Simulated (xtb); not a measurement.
# CH4AlClSi (SMILES Cl[CH]1[AlH][SiH2]1): levels of theory compared

Wanted: a comparison of 3 runs (GFN2-xTB, GFN0-xTB, GFN1-xTB) of CH4AlClSi. 

The calculation is run with xtb 6.7.1.

2 further runs of the same task are left out: 1 that didn't finish, 1 set aside as unsound or not needed.

## (1) The structure to begin with

CH4AlClSi: 8 atoms, total charge 0, spin state singlet. As SMILES, `Cl[CH]1[AlH][SiH2]1`. The shape was relaxed beforehand at GFN2-xTB.

Bond lengths: Cl1–C2 1.798 Å, C2–Al3 2.017 Å, Al3–Si4 2.407 Å, C2–H5 1.110 Å, Al3–H6 1.602 Å, Si4–H7 1.482 Å, Si4–H8 1.478 Å. Angles: Cl1–C2–Al3 148.5°, C2–Al3–Si4 54.3°, Cl1–C2–H5 104.0°, Al3–C2–H5 100.0°, C2–Al3–H6 152.7°, Si4–Al3–H6 153.0°, Al3–Si4–H7 142.8°, Al3–Si4–H8 114.8°, H7–Si4–H8 102.0°. A long bond or contact: C2–Si4 2.047 Å.

## (2) Energy and forces at GFN2-xTB (run 1)

Contents of detailed.inp:

```
$chrg 0
$spin 0
$end
```

Contents of mol.xyz:

```xyz
8

Cl    -2.37521     0.50225    -0.82725
C     -0.64446     0.59739    -0.34867
Al     0.72602     0.94424     1.09050
Si     0.47767    -1.10303    -0.14998
H     -0.15762     1.10930    -1.20457
H      1.41311     1.85888     2.21179
H      0.92954    -1.80212    -1.37655
H     -0.27684    -2.16391     0.54892
```

Started as:

```
$ xtb --gfn2 --json --grad -I detailed.inp -- mol.xyz > run.log 2> xtb.err
```

Log:

```text
* xtb version 6.7.1
[...]
          :  # basis functions                  38          :
[...]
          :  # electrons                        22          :
[...]
          :  Hamiltonian                  GFN2-xTB          :
[...]
          :  net charge                          0          :
          :  unpaired electrons                  0          :
[...]
   *** convergence criteria satisfied after 17 iterations ***
[...]
         ::                     SUMMARY                     ::
         :::::::::::::::::::::::::::::::::::::::::::::::::::::
         :: total energy             -11.439975611605 Eh    ::
         :: gradient norm              0.000857845365 Eh/a0 ::
         :: HOMO-LUMO gap              2.191393066936 eV    ::
         ::.................................................::
         :: SCC energy               -11.498327432019 Eh    ::
         :: -> isotropic ES            0.031192392474 Eh    ::
         :: -> anisotropic ES         -0.001380493396 Eh    ::
         :: -> anisotropic XC         -0.011434196694 Eh    ::
         :: -> dispersion             -0.005054689384 Eh    ::
         :: repulsion energy           0.058351820414 Eh    ::
         :: add. restraining           0.000000000000 Eh    ::
         :: total charge              -0.000000000000 e     ::
         :::::::::::::::::::::::::::::::::::::::::::::::::::::
[...]
        11        2.0000           -0.3482497              -9.4764 (HOMO)
        12                         -0.2677175              -7.2850 (LUMO)
[...]
          | TOTAL ENERGY              -11.439975611605 Eh   |
          | GRADIENT NORM               0.000857845365 Eh/α |
          | HOMO-LUMO GAP               2.191393066936 eV   |
           -------------------------------------------------
[...]
```

Standard error:

```text
normal termination of xtb
```

Wall time 0.03 s (1 thread of Arm Neoverse V1, shared host).

## (3) Energy and forces at GFN0-xTB (run 2)

Contents of geom.xyz:

```xyz
8

Cl    -2.375207     0.502248    -0.827248
C     -0.644462     0.597386    -0.348671
Al     0.726024     0.944244     1.090505
Si     0.477669    -1.103031    -0.149981
H     -0.157624     1.109305    -1.204568
H      1.413107     1.858875     2.211791
H      0.929535    -1.802119    -1.376553
H     -0.276843    -2.163907     0.548922
```

Started as:

```
$ xtb --gfn 0 --grad -c 0 -- geom.xyz > geom.out
```

Log:

```text
* xtb version 6.7.1
[...]
          :  # basis functions                  42          :
[...]
          :  # electrons                        22          :
[...]
 Zeroth order Hamiltonian       ...        0 min,  0.000 sec ( 14.139%)
[...]
         ::                     SUMMARY                     ::
         :::::::::::::::::::::::::::::::::::::::::::::::::::::
         :: total energy             -11.680981847367 Eh    ::
         :: gradient norm              0.032641314862 Eh/a0 ::
         :: HOMO-LUMO gap              2.064038218040 eV    ::
         ::.................................................::
         :: H0 energy                -11.674726189833 Eh    ::
         :: repulsion energy           0.061525275079 Eh    ::
         :: electrostat energy        -0.065790786981 Eh    ::
         :: -> Gsolv                   0.000000000000 Eh    ::
         ::    -> Gsasa                0.000000000000 Eh    ::
         ::    -> Gshift               0.000000000000 Eh    ::
         :: dispersion energy         -0.001990145632 Eh    ::
         :: short-range corr.          0.000000000000 Eh    ::
         :: add. restraining           0.000000000000 Eh    ::
         :: total charge              -0.000000000000 e     ::
         :::::::::::::::::::::::::::::::::::::::::::::::::::::
[...]
        11        2.0000           -0.3709326             -10.0936 (HOMO)
        12                         -0.2950806              -8.0296 (LUMO)
[...]
          | TOTAL ENERGY              -11.680981847367 Eh   |
          | GRADIENT NORM               0.032641314862 Eh/α |
          | HOMO-LUMO GAP               2.064038218040 eV   |
           -------------------------------------------------
[...]
```

Standard error:

```text
normal termination of xtb
```

Run time: 0.022 s. Hardware: 1 thread of Arm Neoverse V1, shared host.

## (4) Energy and forces at GFN1-xTB (run 3)

Contents of .CHRG:

```
0
```

Contents of .UHF:

```
0
```

Contents of mol.coord:

```
$coord
     -4.488490719294      0.949111166641     -1.563272157144  cl
     -1.217856677729      1.128895930686     -0.658892697599  c
      1.371986519905      1.784362554821      2.060755787535  al
      0.902663588224     -2.084426496972     -0.283423013897  si
     -0.297866190668      2.096282638678     -2.276303618488  h
      2.670385214792      3.512764649914      4.179679234912  h
      1.756566573254     -3.405511353984     -2.601308166032  h
     -0.523157449520     -4.089191589161      1.037312243782  h
$end
```

Started as:

```
$ xtb mol.coord --gfn 1 --grad --json > xtb.out 2> xtb.err
```

Log:

```text
* xtb version 6.7.1
[...]
          :  # basis functions                  42          :
[...]
          :  # electrons                        22          :
[...]
          :  Hamiltonian                  GFN1-xTB          :
[...]
          :  net charge                          0          :
          :  unpaired electrons                  0          :
[...]
   *** convergence criteria satisfied after 11 iterations ***
[...]
         ::                     SUMMARY                     ::
         :::::::::::::::::::::::::::::::::::::::::::::::::::::
         :: total energy             -11.550164164465 Eh    ::
         :: gradient norm              0.043113084937 Eh/a0 ::
         :: HOMO-LUMO gap              2.747274498834 eV    ::
         ::.................................................::
         :: SCC energy               -11.601878020991 Eh    ::
         :: -> electrostatic           0.008726607270 Eh    ::
         :: repulsion energy           0.054566789249 Eh    ::
         :: dispersion energy         -0.002852932723 Eh    ::
         :: halogen bond corr.         0.000000000000 Eh    ::
         :: add. restraining           0.000000000000 Eh    ::
         :: total charge               0.000000000000 e     ::
         :::::::::::::::::::::::::::::::::::::::::::::::::::::
[...]
        11        2.0000           -0.3786928             -10.3048 (HOMO)
        12                         -0.2777323              -7.5575 (LUMO)
[...]
          | TOTAL ENERGY              -11.550164164465 Eh   |
          | GRADIENT NORM               0.043113084937 Eh/α |
          | HOMO-LUMO GAP               2.747274498834 eV   |
           -------------------------------------------------
[...]
```

Standard error:

```text
normal termination of xtb
```

Run time: 0.026 s. Hardware: 1 thread of Arm Neoverse V1, shared host.

## (5) Overview of the runs

```csv
run,level,energy (Eh),dipole moment (D),HOMO energy (eV),LUMO energy (eV),wall time
1,GFN2-xTB,-11.439976,3.33,-9.48,-7.29,0.03 s
2,GFN0-xTB,-11.680982,3.60,-10.09,-8.03,0.022 s
3,GFN1-xTB,-11.550164,3.61,-10.30,-7.56,0.026 s
```

## (6) Summary of results

```
                       quantity         value
            run 3: total energy  -11.55016 Eh
           run 3: dipole moment        3.61 D
             run 3: HOMO energy     -10.30 eV
             run 3: LUMO energy      -7.56 eV
           run 3: HOMO–LUMO gap       2.75 eV
       run 3: dispersion energy  -7.49 kJ/mol
run 3: largest force on an atom    1.466 eV/Å
```

The dipole moment (its size) runs from 3.33 D (GFN2-xTB) to 3.61 D (GFN1-xTB). The HOMO–LUMO gap runs from 2.06 eV (GFN0-xTB) to 2.75 eV (GFN1-xTB). Force-field and semi-empirical energies have zeros of their own, so their totals don't compare. All runs together took 0.078 s, the longest 0.03 s.
